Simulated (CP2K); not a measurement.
# InH2O2F (SMILES [OH][In]([OH])[F]): GFN1-xTB

What is the vertical electron affinity of InH2O2F at GFN1-xTB? 

The results are computed with CP2K 2026.2.

## (1) The molecule

The species is InH2O2F (6 atoms), meant as a singlet with charge 0. SMILES: `[OH][In]([OH])[F]`. Geometry: relaxed at PBE0-D4/def2-TZVP. This is one conformer, not always the lowest.

Bond lengths: O1–In2 1.967 Å, In2–O3 1.958 Å, In2–F4 1.941 Å, O1–H5 0.962 Å, O3–H6 0.961 Å. Angles: O1–In2–O3 126.7°, O1–In2–F4 115.7°, O3–In2–F4 117.6°, In2–O1–H5 111.4°, In2–O3–H6 112.0°.

## (2) Energy and gradient at GFN1-xTB

The input, qs.inp:

```
&GLOBAL
  PROJECT qs
  RUN_TYPE ENERGY_FORCE
  PRINT_LEVEL MEDIUM
&END GLOBAL
&FORCE_EVAL
  METHOD QUICKSTEP
  &DFT
    &QS
      METHOD XTB
      EPS_DEFAULT 1.0E-10
      &XTB
        GFN_TYPE 1
        CHECK_ATOMIC_CHARGES F
      &END XTB
    &END QS
    &POISSON
      PERIODIC NONE
      POISSON_SOLVER ANALYTIC
    &END POISSON
    &SCF
      SCF_GUESS ATOMIC
      EPS_SCF 1.0E-06
      MAX_SCF 40
      &OT
        MINIMIZER DIIS
        PRECONDITIONER FULL_SINGLE_INVERSE
      &END OT
      &OUTER_SCF
        EPS_SCF 1.0E-06
        MAX_SCF 10
      &END OUTER_SCF
    &END SCF
    &PRINT
      &MOMENTS
        PERIODIC F
        REFERENCE COM
        MAX_MOMENT 1
      &END MOMENTS
      &MO_CUBES
        NLUMO 5
        NHOMO -1
        WRITE_CUBE F
      &END MO_CUBES
      &HIRSHFELD OFF
      &END HIRSHFELD
    &END PRINT
  &END DFT
  &SUBSYS
    &CELL
      ABC 18 19.3 19.4
      PERIODIC NONE
    &END CELL
    &COORD
      SCALED T
      O    0.47121944   0.57975907   0.45438144
      In   0.48557500   0.48162953   0.47827320
      O    0.53767500   0.44519948   0.55910309
      F    0.44319167   0.41522539   0.41428351
      H    0.44381944   0.58477461   0.41212887
      H    0.55680833   0.48162435   0.58787113
    &END COORD
  &END SUBSYS
  &PRINT
    &FORCES ON
    &END FORCES
  &END PRINT
&END FORCE_EVAL
```

Run with:

```
$ OMP_NUM_THREADS=1 cp2k.psmp -i qs.inp -o qs.out
```

Log (excerpt; [...] marks lines left out):

```text
CP2K| version string:                                       CP2K version 2026.2
[...]
 GLOBAL| Method name                                                        CP2K
[...]
 GLOBAL| Run type                                                   ENERGY_FORCE
[...]
                             - Atoms:                                          6
[...]
                             - Spherical basis functions:                     25
[...]
 Number of electrons:                                                         24
[...]
     1 OT DIIS     0.80E-01    0.0     0.24963105       -16.7986262803 -1.68E+01
[...]
    17 OT DIIS     0.80E-01    0.0     0.00000053       -17.1343962276 -3.51E-11
  *** SCF run converged in    17 steps ***
[...]
 TB_DIPOLE| Moment [Debye]          0.31625798       2.06595732       0.48615421
 TB_DIPOLE| Derivative [a.u.]       0.00000000       0.00000000       0.00000000
[...]
 ENERGY| Total FORCE_EVAL ( QS ) energy [hartree]            -17.134396227620694
 FORCES| Atomic forces [hartree/bohr]
 FORCES|   Atom     x               y               z               |f|
 FORCES|      1  1.24645691E-03 -3.88384376E-03  2.13849271E-03   4.60554538E-03
 FORCES|      2 -4.71166571E-03 -7.29304538E-03 -7.67856594E-03   1.15908878E-02
 FORCES|      3 -1.56099217E-03  5.05868201E-04 -2.59778622E-03   3.07263608E-03
 FORCES|      4  5.85091156E-03  1.07717475E-02  9.50323662E-03   1.55104873E-02
 FORCES|      5  6.85455175E-05 -1.45800408E-03  1.40894704E-04   1.46639889E-03
 FORCES|      6 -8.93256110E-04  1.35727748E-03 -1.50627187E-03   2.21561810E-03
 FORCES| Sum     4.28259858E-17 -3.41306844E-16  5.94142791E-17
 FORCES| Total atomic force                                       3.49076615E-16
[...]
```

It took 0.98 s on 1 thread of Intel Xeon 6975P-C (Granite Rapids), shared host; peak memory 0.2 GiB.

## (3) The doublet anion

The input, calc.inp:

```
&GLOBAL
    PROJECT calc
    RUN_TYPE ENERGY_FORCE
    PRINT_LEVEL MEDIUM
&END GLOBAL
&FORCE_EVAL
    METHOD QS
    &DFT
        CHARGE -1
        MULTIPLICITY 2
        UKS T
        ! Quickstep
        &QS
            METHOD XTB
            EPS_DEFAULT 1.0E-10
            &XTB
                GFN_TYPE 1
                CHECK_ATOMIC_CHARGES F
            &END XTB
        &END QS
        ! isolated system
        &POISSON
            PERIODIC NONE
            POISSON_SOLVER ANALYTIC
        &END POISSON
        ! SCF settings
        &SCF
            SCF_GUESS ATOMIC
            EPS_SCF 1.0E-06
            MAX_SCF 30
            &OT
                MINIMIZER DIIS
                PRECONDITIONER FULL_SINGLE_INVERSE
            &END OT
            &OUTER_SCF
                EPS_SCF 1.0E-06
                MAX_SCF 8
            &END OUTER_SCF
        &END SCF
        ! extra output
        &PRINT
            &MOMENTS
                PERIODIC F
                REFERENCE COM
                MAX_MOMENT 1
            &END MOMENTS
            &MO_CUBES
                NLUMO 3
                NHOMO -1
                WRITE_CUBE F
            &END MO_CUBES
            &HIRSHFELD OFF
            &END HIRSHFELD
        &END PRINT
    &END DFT
    ! atoms, cell and kinds
    &SUBSYS
        &CELL
            ABC 18 19.3 19.4
            PERIODIC NONE
        &END CELL
        &COORD
            SCALED T
            O    0.47121944   0.57975907   0.45438144
            In   0.48557500   0.48162953   0.47827320
            O    0.53767500   0.44519948   0.55910309
            F    0.44319167   0.41522539   0.41428351
            H    0.44381944   0.58477461   0.41212887
            H    0.55680833   0.48162435   0.58787113
        &END COORD
    &END SUBSYS
    ! extra output
    &PRINT
        &FORCES ON
        &END FORCES
    &END PRINT
&END FORCE_EVAL
```

Run with:

```
$ OMP_NUM_THREADS=1 cp2k.psmp -i calc.inp -o calc.out
```

Log (excerpt; [...] marks lines left out):

```text
CP2K| version string:                                       CP2K version 2026.2
[...]
 GLOBAL| Method name                                                        CP2K
[...]
 GLOBAL| Run type                                                   ENERGY_FORCE
[...]
                             - Atoms:                                          6
[...]
                             - Spherical basis functions:                     25
[...]
 Number of electrons:                                                         13
[...]
     1 OT DIIS     0.80E-01    0.0     0.08821978       -17.0532961292 -1.71E+01
[...]
    18 OT DIIS     0.80E-01    0.0     0.00000073       -17.3265863454 -1.32E-10
  *** SCF run converged in    18 steps ***
[...]
 TB_DIPOLE| Moment [Debye]          0.15943983       1.34607797       0.23945066
 TB_DIPOLE| Derivative [a.u.]       0.00000000       0.00000000       0.00000000
[...]
 ENERGY| Total FORCE_EVAL ( QS ) energy [hartree]            -17.326586345462744
 FORCES| Atomic forces [hartree/bohr]
 FORCES|   Atom     x               y               z               |f|
 FORCES|      1 -9.24318142E-03  8.04151562E-02 -1.68144189E-02   8.26725979E-02
 FORCES|      2 -7.25579259E-03 -1.07596058E-02 -1.18322409E-02   1.75618213E-02
 FORCES|      3  4.06868881E-02 -2.70471403E-02  6.79687298E-02   8.37061461E-02
 FORCES|      4 -2.35458951E-02 -3.94836602E-02 -3.83156513E-02   5.98452816E-02
 FORCES|      5  1.22759533E-03 -3.21382352E-03  2.09545154E-03   4.02822157E-03
 FORCES|      6 -1.86961427E-03  8.90735854E-05 -3.10187031E-03   3.62284295E-03
 FORCES| Sum     3.33934269E-17 -5.14724981E-17  9.10729825E-17
 FORCES| Total atomic force                                       1.09812691E-16
[...]
```

Wall time 1.1 s (1 thread of Intel Xeon 6975P-C (Granite Rapids), shared host); peak memory 0.2 GiB.

## (4) What came out

At GFN1-xTB:

| quantity | value |
| --- | --- |
| singlet InH2O2F: total energy | -17.13440 Eh |
| singlet InH2O2F: dipole moment (from atomic charges alone) | 2.15 D |
| singlet InH2O2F: HOMO energy | -12.84 eV |
| singlet InH2O2F: dispersion energy | -2.83 kJ/mol |
| singlet InH2O2F: largest force on an atom | 0.798 eV/Å |
| doublet anion: total energy | -17.32659 Eh |
| doublet anion: HOMO energy (highest over α and β) | -2.28 eV |
| doublet anion: dispersion energy | -2.83 kJ/mol |
| doublet anion: largest force on an atom | 4.304 eV/Å |
| vertical electron affinity (to the doublet anion) | 5.230 eV |

At fixed nuclei the extra electron is bound by 5.23 eV (121 kcal/mol). The largest force (singlet InH2O2F) is 0.80 eV/Å: the shape isn't a stationary point for this species at this level. A minimal valence basis can't be trusted even for the sign of an electron affinity. xTB total energies overstate such differences by several eV unless an empirical shift is taken off; none is applied here. The dipole (singlet InH2O2F) comes from point charges on the atoms alone, without atomic dipoles, so it is partial.
